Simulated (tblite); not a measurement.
# GFN1-xTB (GBe ε = 37.5, born kernel p16, electronic temperature 500 K) run of Ge2NH6F (SMILES [F][GeH2][NH][GeH3])

Wanted: a structure relaxation of Ge2NH6F. 

The calculation is run with tblite 0.8.0.

8 further runs of the same task are left out: 8 set aside as unsound or not needed.

## (1) The system as given

Ge2NH6F has 10 atoms, charge 0, and is taken as a singlet. SMILES: `[F][GeH2][NH][GeH3]`. The Ge2–H6 distance was set to 1.859 Å, away from the relaxed value. The run starts from this shape.

Bond lengths: F1–Ge2 1.725 Å, Ge2–N3 1.853 Å, N3–Ge4 1.885 Å, Ge2–H5 1.545 Å, N3–H7 0.992 Å, Ge4–H8 1.527 Å, Ge4–H9 1.532 Å, Ge4–H10 1.624 Å. Some angles: F1–Ge2–N3 107.4°, Ge2–N3–Ge4 106.8°, F1–Ge2–H5 108.5°, N3–Ge2–H5 110.3°, Ge2–N3–H7 109.5°, Ge4–N3–H7 109.0°, N3–Ge4–H8 112.1°, N3–Ge4–H9 111.2°, N3–Ge4–H10 106.5°, H8–Ge4–H9 111.6°. A long bond or contact: Ge2–H6 1.859 Å.

## (2) A structure relaxation at GFN1-xTB (GBe ε = 37.5, born kernel p16, electronic temperature 500 K)

The input, input.xyz:

```xyz
10

F     -0.431800     1.708600    -2.457100
Ge    -0.258600     1.214400    -0.813000
N      0.193300    -0.582900    -0.817800
Ge     0.470800    -1.080800     0.978800
H      0.868600     2.049000    -0.165200
H     -1.841698     1.463353     0.129180
H     -0.559500    -1.112500    -1.187000
H      1.561500    -0.245600     1.645000
H      0.756500    -2.581100     1.099300
H     -0.939600    -0.842100     1.747800
```

The input, script.py:

```python
"""GFN1-xTB geometry optimisation with ASE"""
import json
import numpy as np
from ase.io import read
from tblite.ase import TBLite
from ase.units import Debye
from ase.optimize import MDMin

atoms = read("input.xyz")
start = atoms.get_positions()

atoms.calc = TBLite(
    method="GFN1-xTB",
    mixer_damping=0.1,
    guess="sad",
    electronic_temperature=500,
    spin_polarization=1.0,
    solvation=("gbe", 37.5, "p16"),
    verbosity=0,
)
opt = MDMin(atoms, trajectory="opt.traj", logfile="-")
done = opt.run(fmax=0.05, steps=500)
print("converged:", done, "after", opt.nsteps, "steps")
print(f"E: {atoms.get_potential_energy():.6f} eV")
print(f"Dipole: {np.linalg.norm(atoms.get_dipole_moment()) / Debye:.4f} D")
print("Charges:", np.round(atoms.get_charges(), 4))
print("Final positions (angstrom):")
for a in atoms:
    print(f"{a.symbol:<2} {a.x:12.6f} {a.y:12.6f} {a.z:12.6f}")
print(f"largest displacement {np.linalg.norm(atoms.positions - start, axis=1).max():.4f} angstrom")
json.dump(dict(energy=atoms.get_potential_energy(), forces=atoms.get_forces().tolist(), dipole=atoms.get_dipole_moment().tolist(), charges=atoms.get_charges().tolist(),
               symbols=atoms.get_chemical_symbols(), start=start.tolist(), final=atoms.positions.tolist(), success=bool(done)), open("results.json", "w"))
```

The run is started by

```console
$ python script.py
```

Standard output:

```text
Step     Time          Energy          fmax
MDMin:    0 hh:mm:ss     -405.181856        2.340937
MDMin:    1 hh:mm:ss     -405.488542        2.257376
MDMin:    2 hh:mm:ss     -405.864488        3.073660
MDMin:    3 hh:mm:ss     -405.708447        3.797973
MDMin:    4 hh:mm:ss     -406.015403        0.456744
MDMin:    5 hh:mm:ss     -406.032019        0.388402
MDMin:    6 hh:mm:ss     -406.046358        0.886665
MDMin:    7 hh:mm:ss     -406.023556        1.695992
MDMin:    8 hh:mm:ss     -406.051868        1.193597
MDMin:    9 hh:mm:ss     -406.060790        0.808712
MDMin:   10 hh:mm:ss     -406.069179        0.506903
MDMin:   11 hh:mm:ss     -406.073142        0.342691
MDMin:   12 hh:mm:ss     -406.075509        0.515589
MDMin:   13 hh:mm:ss     -406.075054        0.721145
MDMin:   14 hh:mm:ss     -406.078403        0.758610
MDMin:   15 hh:mm:ss     -406.082762        0.497242
MDMin:   16 hh:mm:ss     -406.086487        0.350792
MDMin:   17 hh:mm:ss     -406.088388        0.339530
MDMin:   18 hh:mm:ss     -406.089320        0.532629
MDMin:   19 hh:mm:ss     -406.089335        0.606735
MDMin:   20 hh:mm:ss     -406.092590        0.553987
MDMin:   21 hh:mm:ss     -406.095269        0.359720
MDMin:   22 hh:mm:ss     -406.097273        0.297126
MDMin:   23 hh:mm:ss     -406.098339        0.338285
MDMin:   24 hh:mm:ss     -406.098789        0.512920
MDMin:   25 hh:mm:ss     -406.099239        0.510382
MDMin:   26 hh:mm:ss     -406.101879        0.433779
[... 366 lines of this table left out ...]
MDMin:  393 hh:mm:ss     -406.166460        0.057643
MDMin:  394 hh:mm:ss     -406.166507        0.053468
MDMin:  395 hh:mm:ss     -406.166534        0.059919
MDMin:  396 hh:mm:ss     -406.166542        0.091940
MDMin:  397 hh:mm:ss     -406.166562        0.089025
MDMin:  398 hh:mm:ss     -406.166628        0.083734
MDMin:  399 hh:mm:ss     -406.166691        0.053231
MDMin:  400 hh:mm:ss     -406.166732        0.054655
MDMin:  401 hh:mm:ss     -406.166754        0.063561
MDMin:  402 hh:mm:ss     -406.166763        0.093222
MDMin:  403 hh:mm:ss     -406.166792        0.085184
MDMin:  404 hh:mm:ss     -406.166859        0.076463
MDMin:  405 hh:mm:ss     -406.166915        0.048842
converged: True after 405 steps
E: -406.166915 eV
Dipole: 3.0622 D
Charges: [-0.3576  0.4713 -0.4514  0.2524 -0.0102 -0.0098  0.2194 -0.0377 -0.037
 -0.0394]
Final positions (angstrom):
F     -0.474629     1.506161    -2.478724
Ge    -0.367050     1.330206    -0.735519
N      0.104189    -0.446430    -0.580182
Ge     0.402420    -1.199819     1.095721
H      0.736331     2.213943    -0.305068
H     -1.695306     1.787110    -0.266781
H     -0.432665    -1.030307    -1.208643
H      1.530389    -0.434942     1.700064
H      0.775337    -2.624354     0.904662
H     -0.759513    -1.111215     2.034452
largest displacement 0.5320 angstrom
```

It took 3.6 s on 1 thread of Intel Xeon Platinum 8488C (Sapphire Rapids), shared host.

Step by step:

| step | energy from the first frame kept (eV) | largest force (eV/Å) |
| --- | --- | --- |
| 0 | 0.0000 | 2.3409 |
| 17 | -0.9065 | 0.3395 |
| 34 | -0.9288 | 0.2804 |
| 51 | -0.9400 | 0.1837 |
| 68 | -0.9471 | 0.1696 |
| 85 | -0.9523 | 0.1372 |
| 102 | -0.9564 | 0.1672 |
| 119 | -0.9597 | 0.1728 |
| 136 | -0.9627 | 0.2096 |
| 153 | -0.9654 | 0.1821 |
| 170 | -0.9678 | 0.1830 |
| 187 | -0.9700 | 0.1370 |
| 204 | -0.9720 | 0.1236 |
| 221 | -0.9738 | 0.0880 |
| 238 | -0.9754 | 0.0872 |
| 255 | -0.9768 | 0.0711 |
| 272 | -0.9781 | 0.0843 |
| 289 | -0.9793 | 0.0793 |
| 306 | -0.9803 | 0.0979 |
| 323 | -0.9813 | 0.0923 |
| 340 | -0.9822 | 0.1073 |
| 357 | -0.9830 | 0.0948 |
| 374 | -0.9838 | 0.1067 |
| 391 | -0.9845 | 0.0901 |
| 405 | -0.9851 | 0.0488 |

After the run. Bond lengths: F1–Ge2 1.755 Å, Ge2–N3 1.845 Å, N3–Ge4 1.862 Å, Ge2–H5 1.478 Å, Ge2–H6 1.481 Å, N3–H7 1.012 Å, Ge4–H8 1.491 Å, Ge4–H9 1.485 Å, Ge4–H10 1.496 Å. Some angles: F1–Ge2–N3 101.3°, Ge2–N3–Ge4 120.4°, F1–Ge2–H5 106.0°, F1–Ge2–H6 103.2°, N3–Ge2–H5 111.1°, N3–Ge2–H6 120.0°, Ge2–N3–H7 111.6°, Ge4–N3–H7 114.2°, N3–Ge4–H8 106.2°, N3–Ge4–H9 108.2°.

## (3) What came out

At GFN1-xTB (GBe ε = 37.5, born kernel p16, electronic temperature 500 K):

| quantity | value |
| --- | --- |
| total energy at the end | -14.92636 Eh |
| dipole moment | 3.06 D |

What this shows: At the final geometry: Bond lengths: F1–Ge2 1.755 Å, Ge2–N3 1.845 Å, N3–Ge4 1.862 Å, Ge2–H5 1.478 Å, Ge2–H6 1.481 Å, N3–H7 1.012 Å, Ge4–H8 1.491 Å, Ge4–H9 1.485 Å, Ge4–H10 1.496 Å. Some angles: F1–Ge2–N3 101.3°, Ge2–N3–Ge4 120.4°, F1–Ge2–H5 106.0°, F1–Ge2–H6 103.2°, N3–Ge2–H5 111.1°, N3–Ge2–H6 120.0°, Ge2–N3–H7 111.6°, Ge4–N3–H7 114.2°, N3–Ge4–H8 106.2°, N3–Ge4–H9 108.2°. The optimisation took 405 steps and changed the energy by -0.985 eV. Mulliken charges run from -0.45 on N3 to +0.47 on Ge2.
